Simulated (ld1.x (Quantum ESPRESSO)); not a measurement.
**Terbium: generating and testing a TM potential**

Aim: build the potential from the settings below, then test how well it stands in for the atom: other configurations, scattering, ghost states and the plane-wave cutoff that it needs.

Program: ld1.x (Quantum ESPRESSO) 7.5. Reference atom: PBE, scalar-relativistic, spherical and spin-unpolarised. All values are calculated.

## 1. Settings

Typed settings, in words:

```json
{
 "element": "terbium (Tb, Z = 65)",
 "type": "norm-conserving Troullier–Martins (Kleinman–Bylander form)",
 "frozen core": "[Xe]",
 "valence charge": "11",
 "reference configuration": "4f9 5d0 6s1.5 6p0 (charge +0.5)",
 "partial waves": "6s (bound): rc 2.75 bohr; 6p (bound, empty): rc 4.20 bohr; 4f (bound): rc 1.30 bohr; 5d (bound, empty): rc 3.80 bohr",
 "local potential": "the d channel",
 "core correction": "not asked for"
}
```

An earlier all-electron run gives the scale for the radii.

All-electron outer shells of the reference configuration (PBE, scalar-relativistic, ld1.x):

```tsv
shell	level (eV)	outermost node (bohr)	outermost maximum (bohr)
5s	-50.54	0.64	1.18
5p	-27.88	0.69	1.35
6s	-6.14	1.60	3.41
4f	-6.05	–	0.56
5d	-3.99	0.78	2.07
6p	-3.19	1.94	4.48
```

## 2. Generation

File Tb.in:

```
 &input
   title='Tb', zed=65., rel=1, dft='PBE', iswitch=3,
   config='[Xe] 4f9 5d0 6s1.5 6p0',
   nld=4, rlderiv=4.55, eminld=-2.0, emaxld=5.0, deld=0.02
 /
 &inputp
   pseudotype=2, tm=.true., lloc=2,
   nlcc=.false.,
   file_pseudopw='Tb.UPF', file_wfcaegen='ae.wfc', file_wfcncgen='nc.wfc', file_beta='beta', file_chi='chi'
 /
4
6S  1  0   1.50   0.00  2.75  2.75  0.0
6P  2  1   0.00   0.00  4.20  4.20  0.0
4F  4  3   9.00   0.00  1.30  1.30  0.0
5D  3  2   0.00   0.00  3.80  3.80  0.0
 &test
   configts(1)='4f9 5d0 6s1.5 6p0'
 /
```

Command:

```
ld1.x < Tb.in > Tb.out
```

Output in Tb.out (without the banner and most projector matrices):

```text
     Program LD1 v.7.5
     --------------------------- All-electron run ----------------------------

     Tb
     scalar relativistic calculation

     atomic number is 65.00
     dft =PBE   lsd =0 sic =0 latt =0  beta=0.20 tr2=1.0E-14
     Exchange-correlation= PBE
                           (   1   4   3   4   0   0   0)
     mesh =1263 r(mesh) =  99.54529 a.u. xmin = -7.00 dx = 0.01250
     1 Ry =  13.60569312 eV, c = 137.03599908

     n l     nl                  e(Ry)          e(Ha)          e(eV)
     1 0     1S 1( 2.00)     -3812.0288     -1906.0144    -51865.2939
     2 0     2S 1( 2.00)      -632.0929      -316.0465     -8600.0625
     2 1     2P 1( 6.00)      -561.6507      -280.8253     -7641.6466
     3 0     3S 1( 2.00)      -140.3661       -70.1831     -1909.7781
     3 1     3P 1( 6.00)      -118.6462       -59.3231     -1614.2640
     4 0     4S 1( 2.00)       -27.9770       -13.9885      -380.6464
     4 1     4P 1( 6.00)       -20.8280       -10.4140      -283.3797
     3 2     3D 1(10.00)       -90.3654       -45.1827     -1229.4836
     5 0     5S 1( 2.00)        -3.7144        -1.8572       -50.5372
     5 1     5P 1( 6.00)        -2.0491        -1.0245       -27.8789
     4 2     4D 1(10.00)       -11.0201        -5.5101      -149.9361
     4 3     4F 1( 9.00)        -0.4449        -0.2224        -6.0530
     5 2     5D 1( 0.00)        -0.2931        -0.1465        -3.9874
     6 0     6S 1( 1.50)        -0.4511        -0.2256        -6.1381
     6 1     6P 1( 0.00)        -0.2347        -0.1174        -3.1939

     final scf error:  9.4E-15 reached in  34 iterations

     Etot =  -23417.709843 Ry,  -11708.854922 Ha, -318614.173770 eV

     Ekin =   25206.805689 Ry,   12603.402844 Ha,  342956.062813 eV
     Encl =  -57217.857676 Ry,  -28608.928838 Ha, -778488.612689 eV
     Eh   =    9104.950731 Ry,    4552.475365 Ha,  123879.165542 eV
     Exc  =    -511.608587 Ry,    -255.804294 Ha,   -6960.789436 eV

     normalization and overlap integrals

     s(1S/1S) =  1.000000  <r> =   0.0215  <r2> =    0.0006  r(max) =   0.0136
     s(2S/2S) =  1.000000  <r> =   0.0915  <r2> =    0.0099  r(max) =   0.0772
     s(2P/2P) =  1.000000  <r> =   0.0809  <r2> =    0.0080  r(max) =   0.0632
     s(3S/3S) =  1.000000  <r> =   0.2393  <r2> =    0.0655  r(max) =   0.2205
     s(3P/3P) =  1.000000  <r> =   0.2381  <r2> =    0.0657  r(max) =   0.2150
     s(4S/4S) =  1.000000  <r> =   0.5414  <r2> =    0.3309  r(max) =   0.5031
     s(4P/4P) =  1.000000  <r> =   0.5736  <r2> =    0.3743  r(max) =   0.5289
     s(3D/3D) =  1.000000  <r> =   0.2165  <r2> =    0.0551  r(max) =   0.1761
     s(5S/5S) =  1.000000  <r> =   1.3267  <r2> =    1.9826  r(max) =   1.1772
     s(5P/5P) =  1.000000  <r> =   1.5718  <r2> =    2.8157  r(max) =   1.3507
     s(4D/4D) =  1.000000  <r> =   0.6238  <r2> =    0.4518  r(max) =   0.5491
     s(4F/4F) =  1.000000  <r> =   0.9064  <r2> =    1.1447  r(max) =   0.5561
     s(5D/5D) =  1.000000  <r> =   3.0447  <r2> =   11.4657  r(max) =   2.0660
     s(6S/6S) =  1.000000  <r> =   3.9450  <r2> =   17.6042  r(max) =   3.4063
     s(6P/6P) =  1.000000  <r> =   5.2872  <r2> =   31.7224  r(max) =   4.4844

     ------------------------ End of All-electron run ------------------------

     --------------------- Generating NC pseudopotential ---------------------

      Generating local pot.: lloc=2, matching radius rcloc =   3.8000

      Wfc   6S  rcut= 2.720  Using Troullier-Martins method

      Wfc   6P  rcut= 4.160  Using Troullier-Martins method

      Wfc   4F  rcut= 1.285  Using Troullier-Martins method

     ------------------- End of pseudopotential generation -------------------

     [... the all-electron block is printed once more ...]


     Computing logarithmic derivative in   4.56940
     Computing logarithmic derivative in   4.56940
     Computing the partial wave expansion
     R is outside the sphere for l=    0 j= 0.00
     R is outside the sphere for l=    1 j= 0.00
       no projector for channel:   2
     R is outside the sphere for l=    3 j= 0.00

     ---------------------- Testing the pseudopotential ----------------------

     Tb
     scalar relativistic calculation

     atomic number is 65.00   valence charge is 11.00
     dft =PBE   lsd =0 sic =0 latt =0  beta=0.20 tr2=1.0E-14
     mesh =1263 r(mesh) =  99.54529 xmin = -7.00 dx = 0.01250

     n l     nl             e AE (Ry)        e PS (Ry)    De AE-PS (Ry)
     4 3     4F   1( 9.00)       -0.44488       -0.44487       -0.00001
     3 2     5D   1( 0.00)       -0.29307       -0.29307        0.00000
     1 0     6S   1( 1.50)       -0.45114       -0.45114       -0.00000
     2 1     6P   1( 0.00)       -0.23475       -0.23475       -0.00000

     eps = 5.4E-15  iter = 21

     Etot =  -23417.709843 Ry,  -11708.854922 Ha, -318614.173770 eV
     Etotps =   -89.332709 Ry,     -44.666355 Ha,   -1215.433431 eV

     Ekin =     260.336061 Ry,     130.168030 Ha,    3542.052554 eV
     Encl =    -205.391422 Ry,    -102.695711 Ha,   -2794.492661 eV
     Ehrt =      89.157058 Ry,      44.578529 Ha,    1213.043571 eV
     Ecxc =     -15.420251 Ry,      -7.710126 Ha,    -209.803203 eV
     Epseu=    -218.014155 Ry,    -109.007078 Ha,   -2966.233692 eV

     ---------------------- End of pseudopotential test ----------------------
```

Run time: 1.9 s. Hardware: 1 thread of Neoverse-V2, shared host. This counts the later configuration tests of the new file too.

Partial waves on a coarse radial grid (AE all-electron, PS pseudo):

```tsv
r (bohr)	6s AE	6s PS
0.210	-0.0918	0.0270
0.420	0.1614	0.0534
0.630	-0.0044	0.0786
0.840	-0.2067	0.1023
1.050	-0.2648	0.1254
1.260	-0.2053	0.1497
1.470	-0.0851	0.1783
1.680	0.0533	0.2155
1.890	0.1854	0.2647
2.100	0.2996	0.3270
2.310	0.3919	0.3970
2.520	0.4624	0.4626
2.730	0.5130	0.5130
2.940	0.5464	0.5464
3.150	0.5653	0.5653
3.360	0.5723	0.5723
3.570	0.5694	0.5694
3.780	0.5587	0.5587
3.990	0.5416	0.5416
4.200	0.5196	0.5196
4.410	0.4941	0.4941
4.620	0.4662	0.4662
4.830	0.4370	0.4370
5.040	0.4072	0.4072
5.250	0.3776	0.3776
5.460	0.3487	0.3487
```

(Continued in part 2 of 2.)
